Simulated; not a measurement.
# BeCr3: one candidate structure, part 2 of 2

Aim: relax BeCr3 from this start, A15 type (Pm-3n, No. 223), and see where it ends.

DFT r2SCAN, scalar-relativistic, plane waves, PAW. The steps go on from the part before.

## (4) Full relaxation

input.yaml

```yaml
crystal:
  lattice:
    - [4.3739842546, 0.0, 0.0]
    - [0.0, 4.3739842546, 0.0]
    - [0.0, 0.0, 4.3739842546]
  atoms:
    - { symbol: Be, position: [0.0, 0.0, 0.0] }
    - { symbol: Be, position: [0.5, 0.5, 0.5] }
    - { symbol: Cr, position: [0.0, 0.5, 0.25] }
    - { symbol: Cr, position: [0.0, 0.5, 0.75] }
    - { symbol: Cr, position: [0.25, 0.0, 0.5] }
    - { symbol: Cr, position: [0.75, 0.0, 0.5] }
    - { symbol: Cr, position: [0.5, 0.75, 0.0] }
    - { symbol: Cr, position: [0.5, 0.25, 0.0] }
basis:
  ecutwfc: 500
kpoints:
  mp_grid: { grid: [8, 8, 8] }
hamiltonian:
  xc: r2scan
scf:
  occupations: { method: gaussian, width: 0.1 }
output:
  forces: true
  stress: true
  eigenvalues: true
relax:
  adjacent_minimum: "off"
  f_tol: 0.01
  max_steps: 80
  cell: { stress_tol: 0.05 }
```

Started as:

```bash
dft run input.yaml --threads 1 --pin off --max-ram 2560MiB --backend cpu --events-out ev --progress --plain --runs-dir out
```

Standard output:

```text
Warning: RAYON_NUM_THREADS=1 ignored (pool sized by the plan → 1); use --threads N
Engine: dft, aarch64-unknown-linux-gnu
Pseudopotentials: kind: paw
Pseudopotential: Be, paw, valence charge 2, recommended cutoff 500 eV (meta_gga), Be.paw
Pseudopotential: Cr, paw, valence charge 14, recommended cutoff 500 eV (meta_gga), Cr.paw
Functional definition: r2SCAN
  parameter k0 = 0.174
  parameter k1 = 0.065
  parameter a1 = 4.9479
  exchange = r2scan_x(k0 = k0, k1 = k1, a1 = a1)
  correlation = r2scan_c
Crystal: 8 atoms, lattice volume = 83.682 Å³
Basis set: ecut = 500 eV, 2103 PW (Γ), exchange–correlation on 128×128×128 points (64 copies of the dense FFT grid, shifted against one another)
Bands: 53, of which v1, the nominal top of the filled ones, is band 44 counted from 1 (43 counted from 0)
Symmetry: 48 space group operations
Space group: Pm-3n (ITA 223), of the structure as read, at distance tolerance 4.4e-5 Å
k-points: 35 of 512
Non-local potential: Be, projectors of the file, l = 0: 2, l = 1: 2, l = 2: 1
Non-local potential: Cr, projectors of the file, l = 0: 3, l = 1: 2, l = 2: 3, l = 3: 1
PAW form: soft (Blöchl's): semilocal exchange-correlation on the pseudo side does not see the compensation charge
PAW frozen core: Be, regenerated for the run's functional (the file was generated under x = pbe(κ = 0.804, μ = 0.2195149727645171), c = pbe(β = 0.06672455060314922))
PAW frozen core: Cr, regenerated for the run's functional (the file was generated under x = pbe(κ = 0.804, μ = 0.2195149727645171), c = pbe(β = 0.06672455060314922))
PAW one-centre angular grid: Be, 302 points (default); XC on 255 of its mesh's 2635 points in the sphere
PAW one-centre angular grid: Cr, 590 points (default); XC on 160 Gauss nodes
Initial density: superposition of atomic densities (neutral atoms: chi_scale 0, normalization atom), corrected by the library's trained network
Initial wavefunctions: pseudopotential atomic-orbital guess
Functional: x = r2scan, c = r2scan; τ floored in thin density (d = 2e-4 eV/Å³)
SCF iter   1: F=—  HF=-20481.559610 eV  |F-HF|=—  |Δ(HF+E_count)|=         —  Δρ=1.43e-2  dr2=1.17e-1  dr2_τ=1.06e-1  ethr=1.77e-3  ⟨swp⟩=5.6  Hψ=6236  notcnv=0
preconditioner: auto → Kerker (q_TF=auto, 2.751 Å⁻¹)  [metal: Δε(μ)=0.028 eV  Ē_g=4.017 eV  σ=0.100 eV  W_gap=0.15  n_scr=26 (ndim 8)  ℏωp=25.7 eV  f_vac=0.000  D(μ)=4.45/eV (n_scr^D=32)]
SCF iter   2: F=—  HF=-20481.545690 eV  |F-HF|=—  |Δ(HF+E_count)|=   1.39e-2  Δρ=4.46e-3  dr2=6.39e-3  dr2_τ=1.53e-3  ethr=1.33e-4  ⟨swp⟩=2.0  Hψ=3665  notcnv=0  defer=115
SCF iter   3: F=—  HF=-20481.547952 eV  |F-HF|=—  |Δ(HF+E_count)|=   2.26e-3  Δρ=2.57e-3  dr2=2.11e-3  dr2_τ=3.39e-4  ethr=7.26e-6  ⟨swp⟩=2.0  Hψ=2356  notcnv=0  defer=115
SCF iter   4: F=—  HF=-20481.549754 eV  |F-HF|=—  |Δ(HF+E_count)|=   1.80e-3  Δρ=4.17e-4  dr2=1.03e-4  dr2_τ=9.09e-6  ethr=2.39e-6  ⟨swp⟩=2.0  Hψ=2450  notcnv=0  defer=115
SCF iter   5: F=—  HF=-20481.549769 eV  |F-HF|=—  |Δ(HF+E_count)|=   1.43e-5  Δρ=1.43e-4  dr2=1.26e-5  dr2_τ=8.36e-7  ethr=1.18e-7  ⟨swp⟩=2.0  Hψ=2449  notcnv=0  defer=115
SCF iter   6: F=—  HF=-20481.549786 eV  |F-HF|=—  |Δ(HF+E_count)|=   1.75e-5  Δρ=1.95e-5  dr2=2.58e-7  dr2_τ=2.30e-8  ethr=1.43e-8  ⟨swp⟩=2.0  Hψ=2375  notcnv=0  defer=115
SCF iter   7: F=-20481.549786 eV  HF=-20481.549786 eV  |F-HF|=2.12e-8  |Δ(HF+E_count)|=   2.41e-9  Δρ=8.18e-6  dr2=4.80e-8  dr2_τ=2.14e-9  ethr=1.14e-10  ⟨swp⟩=8.4  Hψ=7008  notcnv=0
SCF 1 converged in 7 iterations: F = -20481.549786 eV  dr2 = 4.80e-8
relax step   1: F+E_penalty+E_count = -20481.54978632 eV  Δ(F+E_penalty+E_count) = +0.000e0 eV  max|allowed force component| = 1.735e-17 eV/Å  Δτ_max = 0.0000 Å  P = -0.331 GPa  Ω = 83.682 Å³  (7 SCF iters, dr2 threshold 1.00e-7 eV, accepted)
Crystal: 8 atoms, lattice volume = 83.589 Å³
Initial density: handed on by an earlier stage of this run
Initial wavefunctions: those handed on with the density
iter 1 solved again at ethr=7.00e-8 eV; its pass at ethr=3.10e-3 eV (dr2=6.16e-5 eV) is discarded
SCF iter   1: F=—  HF=-20481.549809 eV  |F-HF|=—  |Δ(HF+E_count)|=         —  Δρ=2.30e-4  dr2=5.23e-5  dr2_τ=1.04e-4  ethr=7.00e-8  ⟨swp⟩=2.0  Hψ=7989  notcnv=0
preconditioner: auto → Kerker (q_TF=auto, 2.752 Å⁻¹)  [metal: Δε(μ)=0.011 eV  Ē_g=3.964 eV  σ=0.100 eV  W_gap=0.06  n_scr=26 (ndim 8)  ℏωp=25.7 eV  f_vac=0.000  D(μ)=4.66/eV (n_scr^D=32)]
SCF iter   2: F=—  HF=-20481.549948 eV  |F-HF|=—  |Δ(HF+E_count)|=   1.38e-4  Δρ=9.81e-5  dr2=4.99e-6  dr2_τ=3.45e-7  ethr=5.94e-8  ⟨swp⟩=2.0  Hψ=3405  notcnv=0
SCF iter   3: F=—  HF=-20481.549947 eV  |F-HF|=—  |Δ(HF+E_count)|=   3.04e-7  Δρ=5.36e-5  dr2=2.45e-6  dr2_τ=1.72e-7  ethr=5.67e-9  ⟨swp⟩=2.0  Hψ=2436  notcnv=0
SCF iter   4: F=-20481.549948 eV  HF=-20481.549948 eV  |F-HF|=4.43e-8  |Δ(HF+E_count)|=   4.20e-7  Δρ=1.31e-5  dr2=9.57e-8  dr2_τ=1.21e-8  ethr=3.11e-10  ⟨swp⟩=2.5  Hψ=6177  notcnv=0
SCF 2 converged in 4 iterations: F = -20481.549948 eV  dr2 = 9.57e-8
relax step   2: F+E_penalty+E_count = -20481.54994771 eV  Δ(F+E_penalty+E_count) = -1.614e-4 eV  max|allowed force component| = 8.963e-17 eV/Å  Δτ_max = 0.0000 Å  P = -0.064 GPa  Ω = 83.589 Å³  energy of the carried Pulay correction = +4.719e-5 eV  (4 SCF iters, dr2 threshold 2.73e-7 eV, accepted)
Crystal: 8 atoms, lattice volume = 83.567 Å³
iter 1 solved again at ethr=4.06e-9 eV; its pass at ethr=3.10e-3 eV (dr2=3.57e-6 eV) is discarded
SCF iter   1: F=—  HF=-20481.549955 eV  |F-HF|=—  |Δ(HF+E_count)|=         —  Δρ=5.11e-5  dr2=3.09e-6  dr2_τ=6.16e-6  ethr=4.06e-9  ⟨swp⟩=2.1  Hψ=7994  notcnv=0
preconditioner: auto → Kerker (q_TF=auto, 2.752 Å⁻¹)  [metal: Δε(μ)=0.011 eV  Ē_g=3.964 eV  σ=0.100 eV  W_gap=0.06  n_scr=26 (ndim 8)  ℏωp=25.7 eV  f_vac=0.000  D(μ)=4.67/eV (n_scr^D=32)]
SCF iter   2: F=—  HF=-20481.549963 eV  |F-HF|=—  |Δ(HF+E_count)|=   8.35e-6  Δρ=2.83e-5  dr2=5.15e-7  dr2_τ=2.53e-8  ethr=3.51e-9  ⟨swp⟩=2.0  Hψ=3405  notcnv=0
SCF iter   3: F=—  HF=-20481.549963 eV  |F-HF|=—  |Δ(HF+E_count)|=   3.26e-8  Δρ=1.51e-5  dr2=2.29e-7  dr2_τ=1.51e-8  ethr=5.86e-10  ⟨swp⟩=2.0  Hψ=2389  notcnv=0
SCF iter   4: F=-20481.549963 eV  HF=-20481.549963 eV  |F-HF|=2.18e-9  |Δ(HF+E_count)|=   7.61e-9  Δρ=2.44e-6  dr2=4.03e-9  dr2_τ=4.47e-10  ethr=1.15e-11  ⟨swp⟩=3.0  Hψ=7571  notcnv=0
SCF 3 converged in 4 iterations: F = -20481.549963 eV  dr2 = 4.03e-9
relax step   3: F+E_penalty+E_count = -20481.54996327 eV  Δ(F+E_penalty+E_count) = -1.556e-5 eV  max|allowed force component| = 8.254e-17 eV/Å  Δτ_max = 0.0000 Å  P = +0.000 GPa  Ω = 83.567 Å³  energy of the carried Pulay correction = +5.841e-5 eV  (4 SCF iters, dr2 threshold 1.01e-8 eV, accepted)
Initial wavefunctions: pseudopotential atomic-orbital guess (no wavefunctions were taken with the density)
iter 1 solved again at ethr=2.38e-7 eV; its pass at ethr=3.10e-3 eV (dr2=2.10e-4 eV) is discarded
SCF iter   1: F=—  HF=-20481.549867 eV  |F-HF|=—  |Δ(HF+E_count)|=         —  Δρ=4.48e-6  dr2=4.91e-9  dr2_τ=2.40e-9  ethr=2.38e-7  ⟨swp⟩=3.0  Hψ=10540  notcnv=0
eigensolver tolerance schedule: the retry pair's looser diagonalisation over-reported the residual by 42682.90 of it (diagonalisation noise at an unbounded share of the residual, at the tolerance the schedule requests for it); recorded, not acted on — ethr = c·dr2/N_el stays at c = 1.0e-1
SCF iter   2: F=—  HF=-20481.549880 eV  |F-HF|=—  |Δ(HF+E_count)|=   1.26e-5  Δρ=3.45e-6  dr2=3.66e-9  dr2_τ=9.65e-10  ethr=5.58e-12  ⟨swp⟩=3.0  Hψ=3952  notcnv=0
SCF iter   3: F=—  HF=-20481.549880 eV  |F-HF|=—  |Δ(HF+E_count)|=   2.20e-9  Δρ=1.40e-6  dr2=5.04e-10  dr2_τ=2.49e-10  ethr=4.16e-12  ⟨swp⟩=2.0  Hψ=2488  notcnv=0
SCF iter   4: F=-20481.549880 eV  HF=-20481.549880 eV  |F-HF|=3.64e-12  |Δ(HF+E_count)|=  5.93e-10  Δρ=2.77e-7  dr2=4.25e-11  dr2_τ=1.89e-12  ethr=1.00e-12  ⟨swp⟩=3.5  Hψ=6499  notcnv=0
SCF 4 converged in 4 iterations: F = -20481.549880 eV  dr2 = 4.25e-11
relax step   4: F+E_penalty+E_count = -20481.54987998 eV  Δ(F+E_penalty+E_count) = +8.330e-5 eV  max|allowed force component| = 7.286e-17 eV/Å  Δτ_max = 0.0000 Å  P = +0.000 GPa  Ω = 83.567 Å³  stress off target by 9.76e-5 GPa  SCF on the basis re-selected at this cell (its energy is not comparable with the rows above)  (4 SCF iters)
basis re-selected at this cell: Δ(F+E_penalty+E_count) = +8.330e-5 eV, ΔP = -0.000 GPa vs the last step (what re-selecting the basis moved, of the pressure what is left beyond the Pulay correction that the steps carried, after the strain that the cell walked since its last selection, with what the two solves' SCF thresholds leave and, on support functions, any second-order correction that the steps lacked; it is no measure of the basis error at this ecutwfc). This SCF's stress stands 9.76e-5 GPa from its target on what of the cell is left free (relax.cell.stress_tol is 5.00e-2 GPa) and its largest allowed force component is 7.29e-17 eV/Å (relax.f_tol is 1.00e-2 eV/Å): within both
SCF converged after 4 iterations
Free energy (F): -20481.549880 eV
Harris-Foulkes:  -20481.549880 eV  (|F-HF|=3.64e-12)
Internal energy: -20481.526548 eV  (E = F + TS)
E sigma→0 (E₀):  -20481.538214 eV
Entropy (-TS):   -0.023332 eV (-2.916 meV/atom)
Fermi energy:    16.954658 eV
--- Per-component energies (eV) ---
  E_band       = -1082.039838
  E_kinetic    = 2111.212920
  E_local      = -8262.726420  (includes V_loc(G=0)·N_el)
  E_nonlocal   = 484.934719
  E_hartree    = 3624.605708
  E_xc         = -867.526992
  E_vxc        = -1252.340870  (∫ρ·V_xc dr)
  E_paw        = -7339.232075  (= ΣΔE_a)
  E_vpaw       = -1490.521143  (= ΣTr[D̂ρ^β])
  E_aug_tail   = 0.001481  (compensation charges beyond the density's cutoff)
  E_vtau       = 78.188751  (kinetic-family band-sum trace: ∫τ·v_τ [+ j·A + Jᵃ·Aᵃ] dr)
  E_ewald      = -10231.137871
  E_core_change = -1.658018  (= ΣΔE_core)
  E_smearing   = -0.023332  (= −TS)
  E_closure    = 0.000000  (closes the sum)
  Σ components = -20481.549880   (vs F -20481.549880, Δ=0.00e0)
--- Forces (eV/Å), atoms counted from 1 ---
  atom   1  Be     0.00000000     0.00000000     0.00000000
  atom   2  Be    -0.00000000     0.00000000     0.00000000
  atom   3  Cr     0.00000000    -0.00000000    -0.00000000
  atom   4  Cr    -0.00000000     0.00000000     0.00000000
  atom   5  Cr    -0.00000000     0.00000000    -0.00000000
  atom   6  Cr     0.00000000    -0.00000000     0.00000000
  atom   7  Cr     0.00000000     0.00000000     0.00000000
  atom   8  Cr    -0.00000000     0.00000000    -0.00000000
  max |Σ_I F_I| component: 5.44e-17 eV/Å
--- Stress (GPa, compression-positive) ---
        0.000098      -0.000000       0.000000
       -0.000000       0.000098       0.000000
        0.000000       0.000000       0.000098
  P = ⅓ Tr σ = 0.0001 GPa (0.001 kbar)
--- Band table (eV; the first three rows and the last of 35) ---
  k-point 0: bands = ["-57.3027", "-57.1951", "-57.1951", "-56.9120", "-56.9120", "-56.9120", "-28.3150", "-28.3150", "-28.1495", "-27.4495", "-27.4495", "-27.4495", "-27.0768", "-27.0768", "-27.0768", "-27.0547", "-27.0547", "-27.0547", "-26.9626", "-26.9626", "-26.9626", "-26.4986", "-26.4986", "-26.4986", "8.3565", "12.4648", "13.4176", "13.4176", "13.4176", "13.5593", "13.5593", "14.1078", "14.1078", "14.1078", "14.1438", "14.9582", "14.9582", "14.9582", "15.3862", "16.0656", "16.0656", "16.0656", "16.4188", "16.4188", "18.6742", "18.6742", "18.6742", "19.2744", "19.2744", "19.6324", "19.6324", "19.6324", "19.6464"]
  k-point 1: bands = ["-57.2962", "-57.1982", "-57.1870", "-56.9240", "-56.9120", "-56.9120", "-28.3125", "-28.2811", "-28.1266", "-27.4475", "-27.4475", "-27.4321", "-27.1011", "-27.1011", "-27.0724", "-27.0685", "-27.0272", "-27.0272", "-26.9679", "-26.9679", "-26.9670", "-26.5693", "-26.4988", "-26.4988", "8.4950", "12.2708", "13.4124", "13.4556", "13.4556", "13.4820", "13.7402", "14.1031", "14.1559", "14.1559", "14.3114", "14.7686", "14.8833", "14.8833", "15.4239", "16.0603", "16.1884", "16.1884", "16.4844", "16.5067", "18.5910", "18.6389", "18.6389", "19.1440", "19.1900", "19.5769", "19.5769", "19.6240", "19.6240"]
  k-point 2: bands = ["-57.2797", "-57.2072", "-57.1617", "-56.9579", "-56.9119", "-56.9119", "-28.3049", "-28.2511", "-27.9917", "-27.4430", "-27.4430", "-27.3842", "-27.1241", "-27.1241", "-27.1084", "-27.0601", "-26.9978", "-26.9978", "-26.9794", "-26.9788", "-26.9788", "-26.7684", "-26.4993", "-26.4993", "8.9004", "11.8777", "12.9956", "13.1855", "13.5568", "13.5568", "14.1816", "14.1816", "14.4120", "14.4192", "14.5432", "14.5779", "14.9086", "14.9086", "15.5296", "16.0337", "16.3246", "16.3246", "16.5543", "16.6816", "18.2877", "18.5792", "18.5792", "18.9389", "19.0244", "19.4907", "19.4907", "19.5915", "19.5915"]
  k-point 34: bands = ["-57.0732", "-57.0732", "-57.0732", "-57.0732", "-57.0732", "-57.0732", "-27.4493", "-27.4493", "-27.4493", "-27.4493", "-27.4493", "-27.4493", "-27.3697", "-27.3697", "-27.0935", "-27.0935", "-27.0935", "-27.0935", "-27.0935", "-27.0935", "-27.0197", "-27.0197", "-27.0197", "-27.0197", "12.3780", "12.3780", "13.4789", "13.4789", "13.4789", "13.4789", "13.4789", "13.4789", "15.3538", "15.3538", "15.3538", "15.3538", "15.3538", "15.3538", "16.6013", "16.6013", "16.6013", "16.6013", "16.6013", "16.6013", "16.6977", "16.6977", "16.6977", "16.6977", "18.7018", "18.7018", "18.7018", "18.7018", "18.7018"]
--- Relaxed structure (3 steps of the walk, 3 accepted, 1 SCFs on fresh bases) ---
  F+E_penalty+E_count = -20481.54987998 eV   max|allowed force component| = 7.286e-17 eV/Å   (the final SCF, on the basis selected at the relaxed cell)
  cell:  # Å, volume = 83.5670 Å³
    - [4.371980614783512, 3.1346516021927665e-38, -1.0030885127016853e-35]
    - [3.1346516021927665e-38, 4.371980614783512, 2.0061770254033706e-36]
    - [-1.0030885127016853e-35, 2.0061770254033706e-36, 4.371980614783512]
  atoms:
    - { symbol: Be, position: [7.051916506818243e-36, -4.844609307529606e-36, 7.166581815872198e-37] }
    - { symbol: Be, position: [0.5, 0.5, 0.5] }
    - { symbol: Cr, position: [-1.6339806540188611e-35, 0.5, 0.25] }
    - { symbol: Cr, position: [-1.2670516650462045e-35, 0.5, 0.75] }
    - { symbol: Cr, position: [0.25, 2.0840419920556348e-35, 0.5] }
    - { symbol: Cr, position: [0.75, -1.401783403184602e-35, 0.5] }
    - { symbol: Cr, position: [0.5, 0.75, -2.0066429084442118e-37] }
    - { symbol: Cr, position: [0.5, 0.25, 2.579969453713995e-37] }
```

Run time: 70 s. Hardware: 1 thread of Arm Neoverse V1, shared host; peak memory 0.58 GiB.

Relaxation path:

```
step  energy from step 1 (eV/cell)  largest force component (eV/Å)  pressure (GPa)  volume (Å³)
   1                        0.0000                          0.0000           -0.33        83.68
   2                       -0.0002                          0.0000           -0.06        83.59
   3                       -0.0002                          0.0000            0.00        83.57
   4                       -0.0001                          0.0000            0.00        83.57
```

Step 1 is the start. Step 4 repeats the geometry before it on a plane-wave basis chosen anew for that cell, so its energy need not be comparable with the rows above.

|  | before | after | change |
| --- | --- | --- | --- |
| a (Å) | 4.374 | 4.372 | 0.0 % |
| b (Å) | 4.374 | 4.372 | 0.0 % |
| c (Å) | 4.374 | 4.372 | 0.0 % |
| volume (Å³/atom) | 10.46 | 10.45 | -0.1 % |
| shortest distance (Å) | 2.187 | 2.186 | 0.0 % |
| space group (0.01 Å) | Pm-3n | Pm-3n | same |

Forces and stress were held to the start's 48 operations: a distortion of lower symmetry was not tested.

## (5) Changed: scf.algorithm direct_min

input.yaml: that of step 4 with these lines changed.

```diff
@@ -22,6 +22,7 @@
   occupations: { method: gaussian, width: 0.1 }
+  algorithm: direct_min
 output:
   forces: true
+  eigenvalues: true
   stress: true
-  eigenvalues: true
 relax:
```

Started as:

```bash
dft run input.yaml --threads 1 --pin off --max-ram 2560MiB --backend cpu --events-out ev --progress --plain --runs-dir out
```

Standard output (excerpt; [...] marks lines left out):

```text
Warning: RAYON_NUM_THREADS=1 ignored (pool sized by the plan → 1); use --threads N
[...]
[... 4 set-up lines as earlier in the session ...]
[...]
Crystal: 8 atoms, lattice volume = 83.682 Å³
[...]
    - { symbol: Cr, position: [2.2818396501737074e-35, 0.49999999999999994, 0.24999999999999997] }
    - { symbol: Cr, position: [1.5479816722283943e-35, 0.49999999999999994, 0.7499999999999999] }
    - { symbol: Cr, position: [0.24999999999999997, -2.3354098492473518e-35, 0.49999999999999994] }
    - { symbol: Cr, position: [0.7499999999999999, -1.0970245114646364e-35, 0.49999999999999994] }
    - { symbol: Cr, position: [0.49999999999999994, 0.7499999999999999, -1.1466530905395563e-37] }
    - { symbol: Cr, position: [0.49999999999999994, 0.24999999999999997, -1.1466530905395563e-37] }
```

It took 4.5 min on 1 thread of Arm Neoverse V1, shared host; peak memory 0.88 GiB.

```tsv
run	ending	energy change	pressure (GPa)	gap (eV)	force (eV/Å)	cycles	time
step 4	converged	0	0.0	0.00	0.00	-	70 s
variant	converged	0.0 meV/atom	0.0	0.00	0.00	-	4.5 min
```

The changed solver doesn't alter the result here (within 0.5 meV/atom). Cost: 4.5 min against 70 s.

## (6) Results

The summary covers parts 1 to 2. Changes of volume or cell count from the first structure of part 1.

Formation energies count from the elements, computed with the same settings in runs not shown here.

```
                          quantity                                                                      value
                              cell  a = 4.372 Å, b = 4.372 Å, c = 4.372 Å, α = 90.00°, β = 90.00°, γ = 90.00°
                       space group                                                            Pm-3n (No. 223)
                            volume                                                              10.45 Å³/atom
                   gap on the mesh                                                               none (metal)
formation energy from the elements                                                             +0.178 eV/atom
```

What this shows: The space group stayed Pm-3n, and from the first guess the volume went from 11.03 to 10.45 Å³/atom. The formation energy of +0.18 eV/atom is positive, so the elements lie lower than this structure; another structure of the compound can lie lower. A spin-polarised run here lost its starting moments, which speaks against magnetism, though one start doesn't rule it out.
